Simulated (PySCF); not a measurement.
**HOI (hypoiodous acid): levels of theory compared**

Aim: a comparison of 6 runs (B2PLYP/def2-TZVPP, BHLYP/def2-TZVPP, M06-L/def2-TZVPP, PBE0/def2-TZVPP, SVWN5/def2-TZVPP, TPSS/def2-TZVPP) of HOI (hypoiodous acid). Input form: a Python script.

The calculation is run with PySCF 2.14.0.

2 further runs of the same task are left out: 2 set aside as unsound or not needed. Runs told in other sessions of the task aren't counted.

**1. The molecule**

HOI has 3 atoms, charge 0, and is taken as a singlet. As SMILES, `OI`. The coordinates come from a GFN2-xTB relaxation.

Bond lengths: O1–I2 1.964 Å, O1–H3 0.960 Å. Angles: I2–O1–H3 107.4°.

**2. A single-point energy at B2PLYP/def2-TZVPP (core potential) (run 1)**

Input file start.xyz:

```xyz
3
HIO
O     -0.369370    -0.455690    -0.248440
I      1.250560     0.124650     0.698370
H     -0.881190     0.331040    -0.449930
```

Input file calc.py:

```python
# hypoiodous acid
from pyscf import gto, dft, mp

mol = gto.Mole()
mol.atom = 'start.xyz'
mol.verbose = 4
mol.spin = 0
mol.ecp = {'I': 'def2-svp'}
mol.max_memory = 1860
mol.basis = 'def2-tzvpp'
mol.build()

calc0 = dft.RKS(mol, xc='0.53*HF + 0.47*B88, 0.73*LYP')
calc0.grids.level = 5
calc0.conv_tol = 1e-10
calc0.kernel()
if not calc0.converged:
    calc0 = calc0.newton().run(calc0.mo_coeff, calc0.mo_occ)

pt = mp.MP2(calc0, frozen=5).run()
e_tot = calc0.e_tot + 0.27 * pt.e_corr
print('PT2 part  %.8f' % (0.27 * pt.e_corr))
print('E = %.10f Eh' % e_tot)
```

Launch:

```bash
$ OMP_NUM_THREADS=1 python calc.py
```

What it wrote:

```text
PySCF version 2.14.0

[INPUT] num. atoms = 3
[INPUT] num. electrons = 34
[INPUT] charge = 0
[INPUT] spin (= nelec alpha-beta = 2S) = 0
[INPUT] symmetry False subgroup None
[INPUT] Mole.unit = angstrom
[INPUT] Symbol           X                Y                Z      unit          X                Y                Z       unit  Magmom
[INPUT]  1 O     -0.369370000000  -0.455690000000  -0.248440000000 AA   -0.698008138631  -0.861129297703  -0.469483558387 Bohr   0.0
[INPUT]  2 I      1.250560000000   0.124650000000   0.698370000000 AA    2.363215902336   0.235554361427   1.319728033613 Bohr   0.0
[INPUT]  3 H     -0.881190000000   0.331040000000  -0.449930000000 AA   -1.665207763705   0.625574936276  -0.850244475226 Bohr   0.0

[... 72 lines left out ...]
converged SCF energy = -373.082885272983
[... 1 line left out ...]
******** <class 'pyscf.mp.mp2.RMP2'> ********
nocc = 12, nmo = 90
frozen orbitals 5
E(RMP2) = -373.953478208741  E_corr = -0.870592935758257
E(SCS-RMP2) = -373.881632211072  E_corr = -0.798746938089798
E_corr(same-spin) = -0.283805290177051
E_corr(oppo-spin) = -0.586787645581206
PT2 part  -0.23506009
E = -373.3179453656 Eh
```

Run time: 12 s. Hardware: 1 thread of Arm Neoverse V2, shared host; peak memory 0.45 GiB.

**3. A single-point energy at BHLYP/def2-TZVPP (core potential) (run 2)**

Input file mol.xyz:

```xyz
3

O     -0.369370    -0.455690    -0.248440
I      1.250560     0.124650     0.698370
H     -0.881190     0.331040    -0.449930
```

Input file run.py:

```python
from pyscf import gto, dft

molecule = gto.M(
    atom='mol.xyz',
    basis='def2-tzvpp',
    charge=0,
    ecp={'I': 'def2-svp'},
    verbose=3,
    max_memory=1860,
)

calc0 = dft.RKS(molecule)
calc0.xc = 'bhandhlyp'
calc0.conv_tol = 1e-10
calc0.grids.level = 5
calc0.kernel()
if not calc0.converged:
    calc0 = calc0.newton().run(calc0.mo_coeff, calc0.mo_occ)

e_final = calc0.e_tot
print('Final energy', e_final)
```

Launch:

```bash
$ OMP_NUM_THREADS=1 python run.py
```

What it wrote:

```text
converged SCF energy = -373.442950529047
Final energy -373.44295052904744
```

Wall time 11 s (1 thread of Arm Neoverse V2, shared host); peak memory 0.46 GiB.

**4. The energy at M06-L/def2-TZVPP (core potential) (run 3)**

Input file run.py:

```python
from pyscf import gto, dft

mol = gto.M(
    atom='''
O   -0.369370  -0.455690  -0.248440
I    1.250560   0.124650   0.698370
H   -0.881190   0.331040  -0.449930
''',
    max_memory=1860,
    spin=0,
    ecp={'I': 'def2-svp'},
    basis='def2-tzvpp',
    verbose=3,
    charge=0,
)

mf = dft.RKS(mol, xc='m06-l')
mf.grids.level = 5
mf.conv_tol = 1e-10
mf.kernel()
if not mf.converged:
    mf = mf.newton().run(mf.mo_coeff, mf.mo_occ)

etot = mf.e_tot
print('Final energy', etot)
```

Launch:

```bash
$ OMP_NUM_THREADS=1 python run.py
```

What it wrote:

```text
converged SCF energy = -373.691851484596
Final energy -373.6918514845962
```

It took 19 s on 1 thread of Arm Neoverse V2, shared host; peak memory 0.49 GiB.

Runs 4 to 5 aren't shown in full; the table further down has their settings and results.

**5. A single-point energy at TPSS/def2-TZVPP (core potential) (run 6)**

Input file job.py:

```python
# hypoiodous acid
from pyscf import gto, dft

mol = gto.M(
    atom='O -0.369370 -0.455690 -0.248440; I 1.250560 0.124650 0.698370; H -0.881190 0.331040 -0.449930',
    max_memory=1860,
    ecp={'I': 'def2-svp'},
    basis='def2-tzvpp',
    verbose=3,
)

ks = dft.RKS(mol, xc='tpss')
ks.conv_tol = 1e-10
ks.grids.level = 5
ks.kernel()
if not ks.converged:
    ks = ks.newton().run(ks.mo_coeff, ks.mo_occ)

e_final = ks.e_tot
print('E = %.10f Eh' % e_final)
```

Launch:

```bash
$ OMP_NUM_THREADS=1 python job.py
```

What it wrote:

```text
converged SCF energy = -373.431596035044
E = -373.4315960350 Eh
```

Wall time 20 s (1 thread of Arm Neoverse V2, shared host); peak memory 0.49 GiB.

**6. All runs side by side**

```tsv
run	level	frozen core orbitals	energy (Eh)	dipole moment (D)	HOMO energy (eV)	LUMO energy (eV)	wall time
1	B2PLYP/def2-TZVPP (core potential)	5	-373.317945	1.52	-8.35	-1.25	12 s
2	BHLYP/def2-TZVPP (core potential)	–	-373.442951	1.52	-8.42	-1.57	11 s
3	M06-L/def2-TZVPP (core potential)	–	-373.691851	1.38	-6.01	-3.08	19 s
4	PBE0/def2-TZVPP (core potential)	–	-373.464549	1.44	-7.28	-2.57	9.9 s
5	SVWN5/def2-TZVPP (core potential)	–	-372.586621	1.44	-6.12	-3.76	6.3 s
6	TPSS/def2-TZVPP (core potential)	–	-373.431596	1.37	-6.08	-3.43	20 s
```

**7. Outcome**

| quantity | value |
| --- | --- |
| run 6: total energy | -373.43160 Eh |
| run 6: dipole moment | 1.37 D |
| run 6: HOMO energy | -6.08 eV |
| run 6: LUMO energy | -3.43 eV |
| run 6: HOMO–LUMO gap | 2.65 eV |

In words: The dipole moment (its size) runs from 1.37 D (TPSS/def2-TZVPP) to 1.52 D (BHLYP/def2-TZVPP). The HOMO–LUMO gap runs from 2.36 eV (SVWN5/def2-TZVPP) to 7.10 eV (B2PLYP/def2-TZVPP). A double hybrid's value is that of its SCF part. Totals of different functionals can't be ranked against each other. All runs together took 78 s, the longest 20 s.
